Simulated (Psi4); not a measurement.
**GeH3S (SMILES [SH][GeH2]): UB3LYP/def2-QZVPP (density fitting, sweep point 12)**

Aim: the vertical ionisation energy of GeH3S at UB3LYP/def2-QZVPP (density fitting, sweep point 12), from 2 runs. 

The results are computed with Psi4 1.11.

### Step 1. Starting point

GeH3S has 5 atoms, charge 0, and is taken as a doublet. SMILES: `[SH][GeH2]`. The coordinates come from a PBE0-D4/def2-TZVP relaxation. This is one conformer, not always the lowest.

Bond lengths: S1–Ge2 2.220 Å, S1–H3 1.343 Å, Ge2–H4 1.550 Å, Ge2–H5 1.545 Å. Angles: S1–Ge2–H4 109.5°, S1–Ge2–H5 104.6°, Ge2–S1–H3 94.4°, H4–Ge2–H5 110.8°.

### Step 2. A single-point energy at UB3LYP/def2-QZVPP (density fitting, sweep point 12)

Contents of calc.py:

```python
import psi4

psi4.set_memory('1600 MB')
psi4.set_num_threads(1)
psi4.core.set_output_file('output.dat', False)

m = psi4.geometry("""
0 2
S      1.138600    -0.803200     0.659500
Ge    -0.389500     0.679300     0.030100
H      0.246200    -1.778900     0.894600
H     -1.364100     0.019600    -0.978800
H      0.418600     1.809400    -0.646900
symmetry c1
""")

options = {'basis': 'def2-QZVPP', 'reference': 'uks', 'puream': True, 'scf_type': 'df', 'dft_radial_points': 99, 'dft_spherical_points': 590, 'maxiter': 150}
psi4.set_options(options)

E = psi4.energy("b3lyp")
print(f'b3lyp energy: {E:.10f} Eh')
```

Command:

```sh
python calc.py
```

output.dat, cut to the lines that bear on the results:

```text
[...]
  Running in c1 symmetry.
[...]
  Nuclear repulsion =  162.595028682439732
[...]
  Multiplicity = 2
[...]
  Nalpha       = 26
  Nbeta        = 25
[...]
    Number of basis functions: 249
[...]
   @DF-UKS iter   1: -2475.00353486600125   -1.25793e+00   1.50736e-02 ADIIS/DIIS
[...]
   @DF-UKS iter  11: -2477.11962387496624   -1.20139e-07   6.13987e-07 DIIS
[...]
   @S^2 Observed:                7.527288917E-01
[...]
    Orbital Energies [Eh]
    ---------------------
    Alpha Occupied:
       1A   -398.744846     2A    -88.864764     3A    -49.783975
       4A    -44.306158     5A    -44.304900     6A    -44.304159
       7A     -7.946321     8A     -6.225091     9A     -5.908413
      10A     -5.906513    11A     -5.902647    12A     -4.398657
      13A     -4.395823    14A     -4.393702    15A     -1.222044
      16A     -1.220804    17A     -1.219322    18A     -1.218163
      19A     -1.216838    20A     -0.742200    21A     -0.546012
      22A     -0.420952    23A     -0.357418    24A     -0.340354
      25A     -0.292734    26A     -0.214350
    Alpha Virtual:
[...]
  @DF-UKS Final Energy: -2477.11962387496624
   => Energetics <=
    Nuclear Repulsion Energy =            162.5950286824397324
    One-Electron Energy =               -3770.8983195336240897
    Two-Electron Energy =                1216.3912595935291847
    DFT Exchange-Correlation Energy =     -85.2075926173109366
    Empirical Dispersion Energy =           0.0000000000000000
    VV10 Nonlocal Energy =                  0.0000000000000000
    Total Energy =                      -2477.1196238749662371
[...]
 Multipole Moments:
 ------------------------------------------------------------------------------------
     Multipole            Electronic (a.u.)      Nuclear  (a.u.)        Total (a.u.)
 ------------------------------------------------------------------------------------
 L = 1.  Multiply by 2.5417464519 to convert [e a0] to [Debye]
 Dipole X            :         -3.8136572            3.4401093           -0.3735479
 Dipole Y            :          4.8285302           -4.8669008           -0.0383706
 Dipole Z            :         -0.4302000            0.4043580           -0.0258419
 Magnitude           :                                                    0.3764015
[...]
```

On the terminal:

```text
b3lyp energy: -2477.1196238750 Eh
```

It took 44 s on 1 thread of Intel Xeon Platinum 8488C (Sapphire Rapids), shared host; peak memory 1.2 GiB.

### Step 3. The singlet cation at the same level

Contents of job.py:

```python
import psi4

psi4.set_memory(1600000000)
psi4.set_num_threads(1)
psi4.core.set_output_file('run.log', False)

m = psi4.geometry("""
1 1
S      1.138600    -0.803200     0.659500
Ge    -0.389500     0.679300     0.030100
H      0.246200    -1.778900     0.894600
H     -1.364100     0.019600    -0.978800
H      0.418600     1.809400    -0.646900
symmetry c1
""")

options = {'basis': 'def2-QZVPP', 'puream': True, 'scf_type': 'df', 'dft_radial_points': 99, 'dft_spherical_points': 590}
psi4.set_options(options)

energy_value = psi4.energy('b3lyp', molecule=m)
print(f'total energy {energy_value:.8f} hartree = {energy_value * 27.211386:.5f} eV')
```

Command:

```sh
python job.py
```

run.log, cut to the lines that bear on the results:

```text
[...]
  Running in c1 symmetry.
[...]
  Nuclear repulsion =  162.595028682439732
[...]
  Multiplicity = 1
[...]
  Nalpha       = 25
  Nbeta        = 25
[...]
    Number of basis functions: 249
[...]
   @DF-RKS iter   1: -2474.74023290374362   -9.94629e-01   1.49436e-02 DIIS/ADIIS
[...]
   @DF-RKS iter  10: -2476.81758629574051   -8.94433e-08   5.37884e-07 DIIS
[...]
    Orbital Energies [Eh]
    ---------------------
    Doubly Occupied:
       1A   -399.020383     2A    -89.119429     3A    -50.058188
       4A    -44.581514     5A    -44.578641     6A    -44.577765
       7A     -8.198134     8A     -6.498021     9A     -6.159991
      10A     -6.158061    11A     -6.154444    12A     -4.674893
      13A     -4.667028    14A     -4.664552    15A     -1.495935
      16A     -1.495135    17A     -1.492820    18A     -1.487192
      19A     -1.486579    20A     -0.975387    21A     -0.781114
      22A     -0.646982    23A     -0.585909    24A     -0.567971
      25A     -0.515375
[...]
  @DF-RKS Final Energy: -2476.81758629574051
   => Energetics <=
    Nuclear Repulsion Energy =            162.5950286824397324
    One-Electron Energy =               -3757.6673231856002531
    Two-Electron Energy =                1203.2174152952911754
    DFT Exchange-Correlation Energy =     -84.9627070878708963
    Empirical Dispersion Energy =           0.0000000000000000
    VV10 Nonlocal Energy =                  0.0000000000000000
    Total Energy =                      -2476.8175862957405116
[...]
 Multipole Moments:
 ------------------------------------------------------------------------------------
     Multipole            Electronic (a.u.)      Nuclear  (a.u.)        Total (a.u.)
 ------------------------------------------------------------------------------------
 L = 1.  Multiply by 2.5417464519 to convert [e a0] to [Debye]
 Dipole X            :         -3.9240102            3.4401093           -0.4839009
 Dipole Y            :          4.7788731           -4.8669008           -0.0880277
 Dipole Z            :         -0.3766652            0.4043580            0.0276928
 Magnitude           :                                                    0.4926214
[...]
```

The script printed:

```text
total energy -2476.81758630 hartree = -67397.63939 eV
```

Wall time 26 s (1 thread of Intel Xeon Platinum 8488C (Sapphire Rapids), shared host); peak memory 1.2 GiB.

### Step 4. Results

At UB3LYP/def2-QZVPP (density fitting, sweep point 12):

| quantity | value |
| --- | --- |
| doublet GeH3S: total energy | -2477.11962 Eh |
| doublet GeH3S: dipole moment | 0.96 D |
| doublet GeH3S: HOMO energy (highest over α and β) | -5.83 eV |
| doublet GeH3S: LUMO energy (lowest over α and β) | -3.36 eV |
| doublet GeH3S: ⟨S²⟩ | 0.753 |
| singlet cation: total energy | -2476.81759 Eh |
| singlet cation: HOMO energy | -14.02 eV |
| singlet cation: LUMO energy | -10.58 eV |
| singlet cation: HOMO–LUMO gap | 3.45 eV |
| vertical ionisation energy (to the singlet cation) | 8.219 eV |

What this shows: Removing an electron at fixed nuclei costs 8.22 eV (190 kcal/mol). Only the singlet of the ionised species was computed; a triplet could lie lower.
